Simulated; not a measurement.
# ClH4OSbSi: harmonic frequencies at the relaxed geometry

At which frequencies does ClH4OSbSi vibrate? Aim: harmonic frequencies at the relaxed geometry, for ClH4OSbSi, run from a script. SMILES: O[SiH](Cl)[SbH2].

Computed with an electronic-structure code, driven from Python. Level of theory: r2SCAN/def2-SVP.

## 1. The system

Bond lengths: O1–Si2 1.707 Å, Si2–Cl3 2.094 Å, Si2–Sb4 2.581 Å, O1–H5 0.952 Å, Si2–H6 1.464 Å, Sb4–H7 1.792 Å, Sb4–H8 1.755 Å. Angles: O1–Si2–Cl3 110.7°, O1–Si2–Sb4 107.9°, O1–Si2–H6 110.7°, Cl3–Si2–Sb4 109.2°, Cl3–Si2–H6 108.1°, Sb4–Si2–H6 110.2°, Si2–O1–H5 105.9°, Si2–Sb4–H7 89.1°, Si2–Sb4–H8 90.5°, H7–Sb4–H8 91.9°.

The script holds or builds the structure itself.

## 2. The script

freq_clh4osbsi.py

```python
# -*- coding: utf-8 -*-
"""Vibrations of ClH4OSbSi."""

import dft as az
import numpy as np

params = {
    "basis": "def2-SVP",
    "xc": "r2SCAN",
}

geometry_ang = [
    ("O", (-1.457, 0.0308, 0.7704)),
    ("Si", (-0.5432, 0.4254, -0.6161)),
    ("Cl", (-0.208, 2.4899, -0.7201)),
    ("Sb", (1.7254, -0.7934, -0.4452)),
    ("H", (-0.9378, 0.3177, 1.5147)),
    ("H", (-1.2457, 0.0169, -1.8335)),
    ("H", (0.8575, -2.2795, 0.0545)),
    ("H", (1.9009, -0.2649, 1.2196)),
]
geometry = az.Crystal.molecule()
for symbol, xyz in geometry_ang:
    geometry = geometry.atom(symbol, xyz)

base = (
    geometry.calculation()
    .basis(gaussian=params["basis"])
    .functional(params["xc"])
)
symbols = [site.symbol for site in geometry.cartesian_sites]
start = np.array([site.position_ang for site in geometry.cartesian_sites], dtype=float)
def progress(event):
    if event["event"] == "relax_step":
        row = event["data"]
        print(f"step {row['step']:3d}  E = {row['lagrangian_ev']:.6f} eV  max force {row['allowed_force_max_ev_ang']:.4f} eV/A")


rep = base.relax(force_tolerance=0.003).session().plan().execute(on_event=progress).report
end = np.array(rep["positions_ang"])

print("bond        before    after (A)")
for i, j in [(0, 1), (0, 4), (1, 2), (1, 3), (1, 5), (3, 6), (3, 7)]:
    d0, d1 = (np.linalg.norm(xyz[i] - xyz[j]) for xyz in (start, end))
    print(f"{symbols[i]}{i}-{symbols[j]}{j}".ljust(10), f"{d0:8.4f} {d1:8.4f}")

# same settings at the minimum
minimum = az.Crystal.molecule()
for symbol, xyz in zip(symbols, end):
    minimum = minimum.atom(symbol, xyz.tolist())
vibrating = (
    minimum.calculation()
    .basis(gaussian=params["basis"])
    .functional(params["xc"])
    .phonons(temperatures=(200, 600, 100))
)
vib = vibrating.run(threads=1).report["vibrations"]
sums = vib["harmonic_sums"]
modes = [m["omega_inv_cm"] for m in sums["modes_at_gamma"] if m["rigid_motion"] == "no"]
print("frequencies (1/cm):", " ".join(f"{w:.0f}" for w in modes))
print("imaginary modes:", sum(w < 0 for w in modes), " zero-point energy:", round(sums["zero_point_energy_ev"], 4), "eV")
print("T (K)   F_vib (eV)   S_vib (meV/K)   C_vib (meV/K)")
for row in zip(sums["temperatures_k"], sums["vibrational_free_energy_ev"], vib["entropy_ev_per_k"], vib["heat_capacity_ev_per_k"]):
    print(f"{row[0]:6.1f} {row[1]:11.4f} {1000 * row[2]:13.4f} {1000 * row[3]:15.4f}")
```

## 3. The run

Launch:

```bash
$ python freq_clh4osbsi.py
```

The program printed:

```text
step   1  E = -29044.245474 eV  max force 1.8393 eV/A
step   2  E = -29044.225452 eV  max force 1.7961 eV/A
step   3  E = -29044.340864 eV  max force 1.0521 eV/A
step   4  E = -29044.378264 eV  max force 0.7275 eV/A
step   5  E = -29044.396723 eV  max force 0.4414 eV/A
step   6  E = -29044.397281 eV  max force 0.3987 eV/A
step   7  E = -29044.405621 eV  max force 0.0536 eV/A
step   8  E = -29044.406133 eV  max force 0.0212 eV/A
step   9  E = -29044.406214 eV  max force 0.0139 eV/A
step  10  E = -29044.406208 eV  max force 0.0217 eV/A
step  11  E = -29044.406238 eV  max force 0.0044 eV/A
step  12  E = -29044.406240 eV  max force 0.0013 eV/A
bond        before    after (A)
O0-Si1       1.7068   1.6586
O0-H4        0.9518   0.9654
Si1-Cl2      2.0941   2.0883
Si1-Sb3      2.5809   2.5868
Si1-H5       1.4637   1.4839
Sb3-H6       1.7921   1.7198
Sb3-H7       1.7555   1.7198
frequencies (1/cm): 94 108 151 237 286 333 507 516 550 764 789 834 873 916 1931 1940 2264 3871
imaginary modes: 0  zero-point energy: 1.0516 eV
T (K)   F_vib (eV)   S_vib (meV/K)   C_vib (meV/K)
 200.0      1.0126        0.4689          0.5555
 300.0      0.9522        0.7355          0.7626
 400.0      0.8664        0.9761          0.9084
 500.0      0.7579        1.1906          1.0130
 600.0      0.6291        1.3826          1.0923
```

It took 4.6 min on 1 thread of Arm Neoverse V1, shared host; peak memory 0.24 GiB.

Lines on the test bed's own set-up are left out of the output.

A comment line of the script is reworded here; the code is as run.

## 4. Run by run

From the records of these 2 runs:

```
run  kind of run  energy from run 2 (eV)  SCF cycles in all  CPU time (s)
  1   relaxation                  0.0000                105            92
  2      phonons                  0.0000                304           190
```

## 5. Path of the relaxation of run 1

Step by step:

| step | E - E(step 1) (eV) | largest force component (eV/Å) |
| --- | --- | --- |
| 1 | 0.0000 | 1.8393 |
| 2 | 0.0200 | 1.7961 |
| 3 | -0.0954 | 1.0521 |
| 4 | -0.1328 | 0.7275 |
| 5 | -0.1512 | 0.4414 |
| 6 | -0.1518 | 0.3987 |
| 7 | -0.1601 | 0.0536 |
| 8 | -0.1607 | 0.0212 |
| 9 | -0.1607 | 0.0139 |
| 10 | -0.1607 | 0.0217 |
| 11 | -0.1608 | 0.0044 |
| 12 | -0.1608 | 0.0013 |

Step 1 is the start. Steps 2, 10 were tried and not accepted.

Before: Bond lengths: O1–Si2 1.707 Å, Si2–Cl3 2.094 Å, Si2–Sb4 2.581 Å, O1–H5 0.952 Å, Si2–H6 1.464 Å, Sb4–H7 1.792 Å, Sb4–H8 1.755 Å. Angles: O1–Si2–Cl3 110.7°, O1–Si2–Sb4 107.9°, O1–Si2–H6 110.7°, Cl3–Si2–Sb4 109.2°, Cl3–Si2–H6 108.1°, Sb4–Si2–H6 110.2°, Si2–O1–H5 105.9°, Si2–Sb4–H7 89.1°, Si2–Sb4–H8 90.5°, H7–Sb4–H8 91.9°.

After: Bond lengths: O1–Si2 1.659 Å, Si2–Cl3 2.088 Å, Si2–Sb4 2.587 Å, O1–H5 0.965 Å, Si2–H6 1.484 Å, Sb4–H7 1.720 Å, Sb4–H8 1.720 Å. Angles: O1–Si2–Cl3 110.8°, O1–Si2–Sb4 114.7°, O1–Si2–H6 105.1°, Cl3–Si2–Sb4 105.2°, Cl3–Si2–H6 107.6°, Sb4–Si2–H6 113.3°, Si2–O1–H5 116.7°, Si2–Sb4–H7 90.2°, Si2–Sb4–H8 87.8°, H7–Sb4–H8 90.7°.

## 6. Vibrations

Frequencies (cm⁻¹; negative: imaginary): 94, 108, 151, 237, 286, 333, 507, 516, 550, 764, 789, 834, 873, 916, 1931, 1940, 2264, 3871.

## 7. Outcome

```
                             quantity        value
                        runs compared            2
     moves of the relaxation of run 1            9
               energy gained in run 1     0.161 eV
last largest force component of run 1  0.0013 eV/Å
                    highest frequency    3871 cm⁻¹
                      imaginary modes            0
                    zero-point energy     1.052 eV
```

Run 1: The relaxation took 9 moves; the largest shift is 0.249 Å, of atom 5 (H). All frequencies are real, so the geometry is a minimum. The values are harmonic; measured fundamentals also hold anharmonic shifts, mostly downward for stretches. Notes:
- The frequencies are harmonic and unscaled, in a modest basis. The result belongs to the one conformer reached from this start, and soft torsions count as harmonic oscillators.
- def2 sets replace the cores of elements past krypton by effective core potentials.
